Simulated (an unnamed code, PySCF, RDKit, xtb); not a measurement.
**Solving C4H9Cu, step by step**

Only the formula C4H9Cu is given. Aim: find the structure of lowest free energy at 298.15 K, then its properties.

The funnel: GFN2-xTB relaxations, single points with a density functional, relaxations at PBE0-D3(BJ)/def2-SVP, harmonic vibrations, and a last energy at a higher level. All values are calculated.

7 further runs of the same task are left out: 7 set aside as unsound or not needed.

## Step 1: Drawing up candidates

All bonding patterns within simple valence rules are listed by program: one Lewis structure each, at most two rings and one unusual centre or charged pair. O–O, O–halogen and N–halogen bonds and N–N–N chains are not drawn. That gives 9 candidates.

| label | SMILES | spin |
| --- | --- | --- |
| c022 | [CH3][Cu-][C+](C)C | singlet |
| c051 | [CH2+][Cu-][CH](C)C | singlet |
| c082 | C[C](C)(C)[Cu] | singlet |
| c443 | C[CH+][Cu-][CH2]C | singlet |
| c674 | CCC[CH2][Cu] | singlet |
| c745 | [CH2+][Cu-][CH2]CC | singlet |
| c753 | CC[CH+][Cu-][CH3] | singlet |
| c793 | CC[C@H](C)[Cu] | singlet |
| c798 | CC(C)[CH2][Cu] | singlet |

Candidates are built by distance geometry, with a force field where one applies, in up to four conformers (letters a to d).

## Step 2: Search with GFN2-xTB

All 21 starts are relaxed the same way. One of them, c798a (enumerated, embedded by distance geometry and UFF), in full:

start.xyz

```xyz
14
c798a
C     -2.444651     0.334570     0.507813
C     -1.329787     0.820656    -0.423116
C      0.020294     0.530735     0.235519
C     -1.450161     0.069038    -1.739574
Cu    -1.281980    -2.239681    -1.360475
H     -3.411231     0.628276     0.064204
H     -2.387410    -0.747522     0.729219
H     -2.363285     0.853318     1.493554
H     -1.409835     1.869284    -0.599244
H      0.175177    -0.593685     0.373385
H      0.872381     0.875274    -0.417364
H      0.114177     1.013862     1.176742
H     -2.439884     0.298190    -2.201220
H     -0.625067     0.419377    -2.458478
```

Run with:

```bash
$ xtb start.xyz --gfn 2 --opt
```

What it wrote, cut to the lines that bear on the results:

```text
* xtb version 6.7.1
[...]
          :  # basis functions                  35          :
[...]
          :  # electrons                        36          :
[...]
          :  Hamiltonian                  GFN2-xTB          :
[...]
          :  net charge                          0          :
          :  unpaired electrons                  0          :
[...]
   *** convergence criteria satisfied after 12 iterations ***
[...]
   *** GEOMETRY OPTIMIZATION CONVERGED AFTER 8 ITERATIONS ***
[...]
   *** convergence criteria satisfied after 3 iterations ***
[...]
         ::                     SUMMARY                     ::
         :::::::::::::::::::::::::::::::::::::::::::::::::::::
         :: total energy             -16.990898280111 Eh    ::
         :: gradient norm              0.000489229387 Eh/a0 ::
         :: HOMO-LUMO gap              4.855764679418 eV    ::
         ::.................................................::
         :: SCC energy               -17.185523212165 Eh    ::
         :: -> isotropic ES            0.011150330613 Eh    ::
         :: -> anisotropic ES          0.008540483859 Eh    ::
         :: -> anisotropic XC          0.001404693165 Eh    ::
         :: -> dispersion             -0.008533288047 Eh    ::
         :: repulsion energy           0.194624932055 Eh    ::
         :: add. restraining           0.000000000000 Eh    ::
         :: total charge              -0.000000000000 e     ::
         :::::::::::::::::::::::::::::::::::::::::::::::::::::
[...]
        18        2.0000           -0.3401508              -9.2560 (HOMO)
        19                         -0.1617047              -4.4002 (LUMO)
[...]
          | TOTAL ENERGY              -16.990898280111 Eh   |
          | GRADIENT NORM               0.000489229387 Eh/α |
          | HOMO-LUMO GAP               4.855764679418 eV   |
           -------------------------------------------------
[...]
```

## Step 3: The minima found

20 of the 21 relaxations converged; 4 ended on a minimum already found. 16 distinct structures remain:

| label | start | SMILES after | spin | energy (kcal/mol) | note |
| --- | --- | --- | --- | --- | --- |
| c443b | drawn | [CH3][CH2][C]([CH3])[CuH] ‡ | singlet | 0.0 | bonds changed |
| c443a | drawn | [CH3][CH2][C]([CH3])[CuH] ‡ | singlet | 0.1 | bonds changed |
| c798a | drawn | CC(C)[CH2][Cu] | singlet | 6.2 |  |
| c051a | drawn | CC(C)[CH2][Cu] | singlet | 7.0 | bonds changed |
| c674a | drawn | CCC[CH2][Cu] | singlet | 8.6 |  |
| c674c | drawn | CCC[CH2][Cu] | singlet | 8.9 |  |
| c674b | drawn | CCC[CH2][Cu] | singlet | 9.2 |  |
| c674d | drawn | CCC[CH2][Cu] | singlet | 10.0 |  |
| c753c | drawn | CC[C@H](C)[Cu] | singlet | 10.5 | bonds changed |
| c793b | drawn | CC[C@H](C)[Cu] | singlet | 10.7 |  |
| c082a | drawn | C[C](C)(C)[Cu] | singlet | 11.0 |  |
| c793c | drawn | CC[C@H](C)[Cu] | singlet | 12.6 |  |
| c022a | drawn | [CH2][C]([CH3])[Cu].[CH4] ‡ | singlet | 22.0 | loosely bound |
| c443c | drawn | [CH2][CH][Cu][H][CH2][CH3] ‡ | singlet | 26.8 | bonds changed |
| c753a | drawn | [CH3][CH2][CH][Cu][CH3] ‡ | singlet | 42.3 |  |
| c753b | drawn | [CH3][CH2][CH][Cu][CH3] ‡ | singlet | 42.9 |  |

‡ marks the bonded skeleton alone, with all bonds drawn single: no Lewis structure was assigned that passes a check against the bond lengths.

## Step 4: Screening with a density functional

A choice of the minima (the low ones first, few conformers of a pattern, up to a cap) and the lowest that fell apart get a single point at r2SCAN-D4/def2-SVP on the tight-binding geometry, and one at HF/STO-3G for comparison. The lowest singlets are also tried as triplets at the same geometry (label ending in t). Within 25 kcal/mol but not screened, among others: c674b, c674d, c793c. The first, c443b:

input.yaml

```yaml
crystal:
  periodic: [false, false, false]
  atoms:
    - {symbol: C, position_ang: [0.989848, -0.333308, 2.047601]}
    - {symbol: C, position_ang: [-0.321269, -0.782703, 1.513720]}
    - {symbol: C, position_ang: [-0.232127, -1.212483, 0.086007]}
    - {symbol: C, position_ang: [-0.633298, -0.012533, -0.792024]}
    - {symbol: Cu, position_ang: [-1.929478, -0.812045, 2.514723]}
    - {symbol: H, position_ang: [1.709934, -0.075448, 1.267772]}
    - {symbol: H, position_ang: [1.397511, -1.183514, 2.608037]}
    - {symbol: H, position_ang: [0.893182, 0.485268, 2.759555]}
    - {symbol: H, position_ang: [-3.260440, -0.550807, 3.168317]}
    - {symbol: H, position_ang: [-0.926419, -2.029355, -0.124824]}
    - {symbol: H, position_ang: [0.784537, -1.517001, -0.186973]}
    - {symbol: H, position_ang: [-1.643049, 0.308695, -0.550048]}
    - {symbol: H, position_ang: [0.044265, 0.822092, -0.628786]}
    - {symbol: H, position_ang: [-0.593495, -0.298362, -1.839827]}
basis:
  gaussian:
    orbitals: def2-SVP
hamiltonian:
  xc: {name: r2SCAN}
  dispersion: d4
scf:
  lower_state_search: off
```

Run with:

```bash
$ dft run input.yaml --threads 2 --pin off --max-ram 4350MiB --events-out events.jsonl --progress --plain --runs-dir runs
```

What it wrote, cut to the lines that bear on the results:

```text
Warning: RAYON_NUM_THREADS=2 ignored (pool sized by the plan → 2); use --threads N
Functional definition: r2SCAN
  name "r2SCAN"
[...]
1538 factors; their error is unknown
[...]
mean field -48920.79306554 eV, -1797.8059854539 hartree, gradient 7.5e-6 eV, S^2 0.000000; 0 other end points of the search recorded, 0 dependent functions left out
reference -48920.79308422 eV, -1797.8059861405 hartree; 31, 31 occupied and 101, 101 virtual orbitals, 1538 factors
Total energy: -48920.86875510 eV, -1797.8087669942 hartree
Checks for a lower state left out: stability, starts, cluster_reference, orbital_swaps, neighbouring_geometries, increment
```

It took 6.9 s on 2 threads of Intel Xeon Platinum 8259CL at 2.50GHz (Skylake/Cascade Lake), shared host; peak memory 0.19 GiB.

Relative energies in kcal/mol, each column from its lowest structure that stays in one piece:

| label | SMILES | spin | GFN2-xTB | HF/STO-3G | r2SCAN-D4/def2-SVP |
| --- | --- | --- | --- | --- | --- |
| c798a | CC(C)[CH2][Cu] | singlet | 6.2 | 0.4 | 0.0 |
| c051a | CC(C)[CH2][Cu] | singlet | 7.0 | 0.0 | 1.2 |
| c674a | CCC[CH2][Cu] | singlet | 8.6 | 0.2 | 2.6 |
| c674c | CCC[CH2][Cu] | singlet | 8.9 | 1.5 | 2.7 |
| c753c | CC[C@H](C)[Cu] | singlet | 10.5 | 4.5 | 3.6 |
| c793b | CC[C@H](C)[Cu] | singlet | 10.7 | 5.3 | 4.0 |
| c082a | C[C](C)(C)[Cu] | singlet | 11.0 | 7.1 | 4.1 |
| c022a | [CH2][C]([CH3])[Cu].[CH4] ‡ | singlet | 22.0 | 149.9 | 10.7 |
| c443b | [CH3][CH2][C]([CH3])[CuH] ‡ | singlet | 0.0 | 35.2 | 37.0 |
| c443a | [CH3][CH2][C]([CH3])[CuH] ‡ | singlet | 0.1 | 36.6 | 37.2 |
| c798at | CC(C)[CH2][Cu] | triplet | – | – | 44.8 |
| c674at | CCC[CH2][Cu] | triplet | – | – | 46.3 |

‡ marks the bonded skeleton alone, with all bonds drawn single: no Lewis structure was assigned that passes a check against the bond lengths.

Measured from c798a, GFN2-xTB misplaces c443a by 43 kcal/mol against r2SCAN-D4/def2-SVP, so minima dropped on its energies alone could hide the lowest isomer.

## Step 5: Relaxing the best candidates

6 candidates are relaxed at PBE0-D3(BJ)/def2-SVP (chosen among the lowest in one piece). The first, c798a:

input.yaml

```yaml
crystal:
  periodic: [false, false, false]
  atoms:
    - {symbol: C, position_ang: [-2.441704, 0.368277, 0.543613]}
    - {symbol: C, position_ang: [-1.320846, 0.744619, -0.420707]}
    - {symbol: C, position_ang: [0.036386, 0.515929, 0.237547]}
    - {symbol: C, position_ang: [-1.435588, -0.053319, -1.732606]}
    - {symbol: Cu, position_ang: [-1.297676, -2.004070, -1.543455]}
    - {symbol: H, position_ang: [-3.411589, 0.586720, 0.103358]}
    - {symbol: H, position_ang: [-2.398802, -0.700815, 0.759580]}
    - {symbol: H, position_ang: [-2.354919, 0.917815, 1.478867]}
    - {symbol: H, position_ang: [-1.411667, 1.816852, -0.637664]}
    - {symbol: H, position_ang: [0.174929, -0.548823, 0.435437]}
    - {symbol: H, position_ang: [0.838237, 0.846112, -0.418366]}
    - {symbol: H, position_ang: [0.112138, 1.059001, 1.177196]}
    - {symbol: H, position_ang: [-2.382372, 0.242344, -2.195960]}
    - {symbol: H, position_ang: [-0.667788, 0.341049, -2.405875]}
basis:
  gaussian: {orbitals: def2-SVP}
hamiltonian: {xc: {name: PBE0}, dispersion: d3bj}
scf: {lower_state_search: off}
relax: {f_tol: 0.003}
```

Run with:

```bash
$ dft run input.yaml --threads 2 --pin off --max-ram 4350MiB --events-out events.jsonl --progress --plain --runs-dir runs
```

What it wrote, cut to the lines that bear on the results:

```text
Warning: RAYON_NUM_THREADS=2 ignored (pool sized by the plan → 2); use --threads N
[...]
Functional definition: PBE0
  name "PBE0"
[...]
1538 factors; integrals over basis functions are off by at most 4.6e-4 eV
[...]
mean field -48913.66181262 eV, -1797.5439167429 hartree, gradient 7.3e-6 eV, S^2 0.000000; 0 other end points of the search recorded, 0 dependent functions left out
[...]
Atom 10 at     0.862396     0.786499    -0.438893 Å, force    -0.000328    -0.000510    -0.000300 eV/Å
Atom 11 at     0.150781     1.095410     1.166013 Å, force     0.000088     0.000276     0.000012 eV/Å
Atom 12 at    -2.411778     0.205980    -2.227957 Å, force     0.000138     0.000001     0.000197 eV/Å
Atom 13 at    -0.644168     0.310896    -2.445576 Å, force    -0.000177     0.000047     0.000239 eV/Å
Dipole moment:     0.020984    -0.374857    -0.009796 e Å
Checks for a lower state left out: stability, starts, cluster_reference, orbital_swaps, neighbouring_geometries, increment
```

Wall time 29 s (2 threads of Intel Xeon Platinum 8259CL at 2.50GHz (Skylake/Cascade Lake), shared host); peak memory 0.37 GiB.

Energy change by step (eV): 0.0000, -0.1107, -0.1222, -0.1233, -0.1234, -0.1234.

After the run. Bond lengths: C1–C2 1.523 Å, C2–C3 1.523 Å, C2–C4 1.521 Å, C4–Cu5 1.913 Å, C1–H6 1.101 Å, C1–H7 1.105 Å, C1–H8 1.102 Å, C2–H9 1.111 Å, C3–H10 1.105 Å, C3–H11 1.101 Å, C3–H12 1.102 Å, C4–H13 1.104 Å, C4–H14 1.104 Å. Some angles: C1–C2–C3 110.9°, C1–C2–C4 112.1°, C3–C2–C4 112.1°, C2–C4–Cu5 112.6°, C1–C2–H9 107.0°, C3–C2–H9 107.0°, C4–C2–H9 107.3°, C2–C1–H6 111.5°, C2–C1–H7 110.0°, C2–C1–H8 111.8°.

## Step 6: Ranking at PBE0-D3(BJ)/def2-SVP

| label | spin | r2SCAN-D4/def2-SVP (kcal/mol) | PBE0-D3(BJ)/def2-SVP, relaxed (kcal/mol) | time |
| --- | --- | --- | --- | --- |
| c798a | singlet | 0.0 | 0.0 | 29 s |
| c051a | singlet | 1.2 | 1.4 | 27 s |
| c674c | singlet | 2.7 | 2.0 | 37 s |
| c674a | singlet | 2.6 | 2.2 | 39 s |
| c753c | singlet | 3.6 | 2.9 | 27 s |
| c793b | singlet | 4.0 | 3.2 | 38 s |

c798a: Bond lengths: C1–C2 1.523 Å, C2–C3 1.523 Å, C2–C4 1.521 Å, C4–Cu5 1.913 Å, C1–H6 1.101 Å, C1–H7 1.105 Å, C1–H8 1.102 Å, C2–H9 1.111 Å, C3–H10 1.105 Å, C3–H11 1.101 Å, C3–H12 1.102 Å, C4–H13 1.104 Å, C4–H14 1.104 Å. Some angles: C1–C2–C3 110.9°, C1–C2–C4 112.1°, C3–C2–C4 112.1°, C2–C4–Cu5 112.6°, C1–C2–H9 107.0°, C3–C2–H9 107.0°, C4–C2–H9 107.3°, C2–C1–H6 111.5°, C2–C1–H7 110.0°, C2–C1–H8 111.8°.

c051a: Bond lengths: C1–C2 1.525 Å, C2–C3 1.531 Å, C2–C4 1.524 Å, C1–Cu5 1.908 Å, C1–H6 1.106 Å, C1–H7 1.104 Å, C2–H8 1.105 Å, C3–H9 1.101 Å, C3–H10 1.103 Å, C3–H11 1.103 Å, C4–H12 1.102 Å, C4–H13 1.102 Å, C4–H14 1.103 Å. Some angles: C1–C2–C3 110.6°, C1–C2–C4 112.3°, C3–C2–C4 110.4°, C2–C1–Cu5 114.6°, C1–C2–H8 108.3°, C3–C2–H8 107.3°, C4–C2–H8 107.7°, C2–C1–H6 110.6°, C2–C1–H7 111.4°, Cu5–C1–H6 105.8°.

c674c: Bond lengths: C1–C2 1.520 Å, C2–C3 1.526 Å, C3–C4 1.519 Å, C4–Cu5 1.911 Å, C1–H6 1.101 Å, C1–H7 1.102 Å, C1–H8 1.103 Å, C2–H9 1.108 Å, C2–H10 1.104 Å, C3–H11 1.110 Å, C3–H12 1.103 Å, C4–H13 1.103 Å, C4–H14 1.102 Å. Some angles: C1–C2–C3 114.2°, C2–C3–C4 115.5°, C3–C4–Cu5 113.1°, C1–C2–H9 109.2°, C1–C2–H10 109.6°, C3–C2–H9 108.3°, C3–C2–H10 109.1°, C2–C1–H6 111.6°, C2–C1–H7 111.1°, C2–C1–H8 111.2°.

c674a: Bond lengths: C1–C2 1.520 Å, C2–C3 1.523 Å, C3–C4 1.518 Å, C4–Cu5 1.910 Å, C1–H6 1.101 Å, C1–H7 1.102 Å, C1–H8 1.102 Å, C2–H9 1.107 Å, C2–H10 1.105 Å, C3–H11 1.105 Å, C3–H12 1.110 Å, C4–H13 1.103 Å, C4–H14 1.105 Å. Some angles: C1–C2–C3 113.9°, C2–C3–C4 114.6°, C3–C4–Cu5 113.4°, C1–C2–H9 110.0°, C1–C2–H10 109.8°, C3–C2–H9 108.3°, C3–C2–H10 109.0°, C2–C1–H6 111.8°, C2–C1–H7 111.3°, C2–C1–H8 111.2°.

## Step 7: Harmonic analysis of the finalists

The lowest few in one piece go on as finalists (c753c, c793b drop out). Harmonic vibrations at PBE0-D3(BJ)/def2-SVP test each finalist and give the zero-point energy and the thermal terms. The first, c798a:

input.yaml

```yaml
crystal:
  periodic: [false, false, false]
  atoms:
    - symbol: C
      position_ang: [-2.445014, 0.360296, 0.546282]
    - symbol: C
      position_ang: [-1.318810, 0.728838, -0.410977]
    - symbol: C
      position_ang: [0.040806, 0.508701, 0.239770]
    - symbol: C
      position_ang: [-1.440054, 0.006845, -1.743937]
    - symbol: Cu
      position_ang: [-1.305259, -1.892854, -1.564360]
    - symbol: H
      position_ang: [-3.433167, 0.529594, 0.090588]
    - symbol: H
      position_ang: [-2.381990, -0.710755, 0.810197]
    - symbol: H
      position_ang: [-2.395775, 0.943727, 1.479788]
    - symbol: H
      position_ang: [-1.408947, 1.817020, -0.615116]
    - symbol: H
      position_ang: [0.169716, -0.558507, 0.495143]
    - symbol: H
      position_ang: [0.862396, 0.786499, -0.438893]
    - symbol: H
      position_ang: [0.150781, 1.095410, 1.166013]
    - symbol: H
      position_ang: [-2.411778, 0.205980, -2.227957]
    - symbol: H
      position_ang: [-0.644168, 0.310896, -2.445576]
basis:
  gaussian:
    orbitals: def2-SVP
hamiltonian:
  xc: pbe0
  dispersion: d3bj
scf:
  lower_state_search: off
phonons: {}
```

Run with:

```bash
$ dft run input.yaml --threads 2 --pin off --max-ram 4350MiB --events-out events.jsonl --progress --plain --runs-dir runs
```

What it wrote, cut to the lines that bear on the results:

```text
Warning: RAYON_NUM_THREADS=2 ignored (pool sized by the plan → 2); use --threads N
[... 2 set-up lines as earlier in the session ...]
[...]
1540 factors; integrals over basis functions are off by at most 4.3e-4 eV
[...]
mean field -48913.78446330 eV, -1797.5484240722 hartree, gradient 1.2e-6 eV, S^2 0.000000; 0 other end points of the search recorded, 0 dependent functions left out
[...]
Atom 13 at    -0.644168     0.310896    -2.445576 Å, force    -0.000202     0.000052     0.000204 eV/Å
Dipole moment:     0.020984    -0.374857    -0.009796 e Å
Vibrations: 85.05 129.56 248.77 270.97 359.35 371.10 446.51 569.63 662.18 821.52 918.26 964.61 991.28 995.82 1017.68 1147.41 1201.26 1206.98 1313.52 1337.27 1385.70 1386.59 1422.64 1451.28 1454.11 1465.11 1477.72 2981.51 3027.14 3030.94 3055.25 3116.60 3119.79 3121.35 3142.01 3143.14 [...]
Checks for a lower state left out: stability, starts, cluster_reference, orbital_swaps, neighbouring_geometries, increment
```

Run time: 5.9 min. Hardware: 2 threads of Intel Xeon Platinum 8259CL at 2.50GHz (Skylake/Cascade Lake), shared host; peak memory 0.37 GiB.

## Step 8: Thermal terms of the finalists

At 298.15 K and 1 atm, ideal gas, rigid rotor and harmonic oscillator:

| label | SMILES | spin | point group | lowest mode (cm⁻¹) | zero-point (kcal/mol) | G − E (kcal/mol) |
| --- | --- | --- | --- | --- | --- | --- |
| c798a | CC(C)[CH2][Cu] | singlet | Cs | 85 | 75.5 | 55.9 |
| c051a | CC(C)[CH2][Cu] | singlet | C1 | 88 | 75.6 | 55.5 |
| c674c | CCC[CH2][Cu] | singlet | C1 | 65 | 76.0 | 55.8 |
| c674a | CCC[CH2][Cu] | singlet | C1 | 86 | 75.9 | 55.5 |

Chiral structures get −RT ln 2 for their mirror image.

## Step 9: The final energy

Single points at CCSD(T)/def2-SVP + MP2/def2-TZVPP - MP2/def2-SVP on the refined geometries decide the order.

c798a, CCSD(T)/def2-SVP:

input.yaml

```yaml
crystal:
  periodic: [false, false, false]
  atoms:
    - {symbol: C, position_ang: [-2.445014, 0.360296, 0.546282]}
    - {symbol: C, position_ang: [-1.318810, 0.728838, -0.410977]}
    - {symbol: C, position_ang: [0.040806, 0.508701, 0.239770]}
    - {symbol: C, position_ang: [-1.440054, 0.006845, -1.743937]}
    - {symbol: Cu, position_ang: [-1.305259, -1.892854, -1.564360]}
    - {symbol: H, position_ang: [-3.433167, 0.529594, 0.090588]}
    - {symbol: H, position_ang: [-2.381990, -0.710755, 0.810197]}
    - {symbol: H, position_ang: [-2.395775, 0.943727, 1.479788]}
    - {symbol: H, position_ang: [-1.408947, 1.817020, -0.615116]}
    - {symbol: H, position_ang: [0.169716, -0.558507, 0.495143]}
    - {symbol: H, position_ang: [0.862396, 0.786499, -0.438893]}
    - {symbol: H, position_ang: [0.150781, 1.095410, 1.166013]}
    - {symbol: H, position_ang: [-2.411778, 0.205980, -2.227957]}
    - {symbol: H, position_ang: [-0.644168, 0.310896, -2.445576]}
basis:
  gaussian:
    orbitals: def2-SVP
correlation:
  method: ccsd_t
  frozen_orbitals: {H: 0, Cu: 5, C: 1}
```

Run with:

```bash
$ dft run input.yaml --threads 2 --pin off --max-ram 4350MiB --events-out events.jsonl --progress --plain --runs-dir runs
```

What it wrote, cut to the lines that bear on the results:

```text
Warning: RAYON_NUM_THREADS=2 ignored (pool sized by the plan → 2); use --threads N
Functional definition: HF
  name "HF"
[...]
1403 factors; integrals over basis functions are off by at most 1.2e-3 eV
[...]
mean field -48851.53217276 eV, -1795.2606945913 hartree, gradient 1.6e-6 eV, S^2 0.000000; 0 other end points of the search recorded, 0 dependent functions left out
9 core orbitals not correlated: weight in the atoms' cores, before any rotation towards them, 1.000 or more for the frozen orbitals, at most 0.000 for the correlated occupied ones
reference -48851.53217276 eV, -1795.2606945913 hartree; 22, 22 occupied and 101, 101 virtual orbitals, 1403 factors
second order -26.85103869 eV of doubles, -0.00000000 eV of singles
cycle   1  -25.80146364 eV  change     1.0e0 eV  update   1.9e-1
[...]
cycle  15  -27.11528615 eV  change   -1.8e-5 eV  update   1.9e-5
perturbative correction -1.02931326 eV, -0.0378265645 hartree
Total energy: -48879.67677217 eV, -1796.2949895424 hartree
```

Wall time 40 s (2 threads of Intel Xeon Platinum 8259CL at 2.50GHz (Skylake/Cascade Lake), shared host); peak memory 1.1 GiB.

## Step 10: c798a at MP2/def2-TZVPP

input.yaml

```yaml
crystal:
  periodic: [false, false, false]
  atoms:
    - symbol: C
      position_ang: [-2.445014, 0.360296, 0.546282]
    - symbol: C
      position_ang: [-1.318810, 0.728838, -0.410977]
    - symbol: C
      position_ang: [0.040806, 0.508701, 0.239770]
    - symbol: C
      position_ang: [-1.440054, 0.006845, -1.743937]
    - symbol: Cu
      position_ang: [-1.305259, -1.892854, -1.564360]
    - symbol: H
      position_ang: [-3.433167, 0.529594, 0.090588]
    - symbol: H
      position_ang: [-2.381990, -0.710755, 0.810197]
    - symbol: H
      position_ang: [-2.395775, 0.943727, 1.479788]
    - symbol: H
      position_ang: [-1.408947, 1.817020, -0.615116]
    - symbol: H
      position_ang: [0.169716, -0.558507, 0.495143]
    - symbol: H
      position_ang: [0.862396, 0.786499, -0.438893]
    - symbol: H
      position_ang: [0.150781, 1.095410, 1.166013]
    - symbol: H
      position_ang: [-2.411778, 0.205980, -2.227957]
    - symbol: H
      position_ang: [-0.644168, 0.310896, -2.445576]
basis:
  gaussian:
    orbitals: def2-TZVPP
correlation:
  method: mp2
  frozen_orbitals: {H: 0, Cu: 5, C: 1}
```

Run with:

```bash
$ dft run input.yaml --threads 2 --pin off --max-ram 4350MiB --events-out events.jsonl --progress --plain --runs-dir runs
```

What it wrote, cut to the lines that bear on the results:

```text
Warning: RAYON_NUM_THREADS=2 ignored (pool sized by the plan → 2); use --threads N
[... 2 set-up lines as earlier in the session ...]
[...]
1891 factors; integrals over basis functions are off by at most 1.2e-3 eV
[...]
mean field -48862.39929150 eV, -1795.6600538387 hartree, gradient 2.1e-6 eV, S^2 0.000000; 0 other end points of the search recorded, 0 dependent functions left out
9 core orbitals not correlated: weight in the atoms' cores, before any rotation towards them, 1.000 or more for the frozen orbitals, at most 0.000 for the correlated occupied ones
reference -48862.39929150 eV, -1795.6600538387 hartree; 22, 22 occupied and 283, 283 virtual orbitals, 1891 factors
second order -43.40009963 eV of doubles, -0.00000000 eV of singles
Total energy: -48905.79939113 eV, -1797.2549780825 hartree
```

It took 15 s on 2 threads of Intel Xeon Platinum 8259CL at 2.50GHz (Skylake/Cascade Lake), shared host; peak memory 1.1 GiB.

(Part 1 of 2 ends here.)
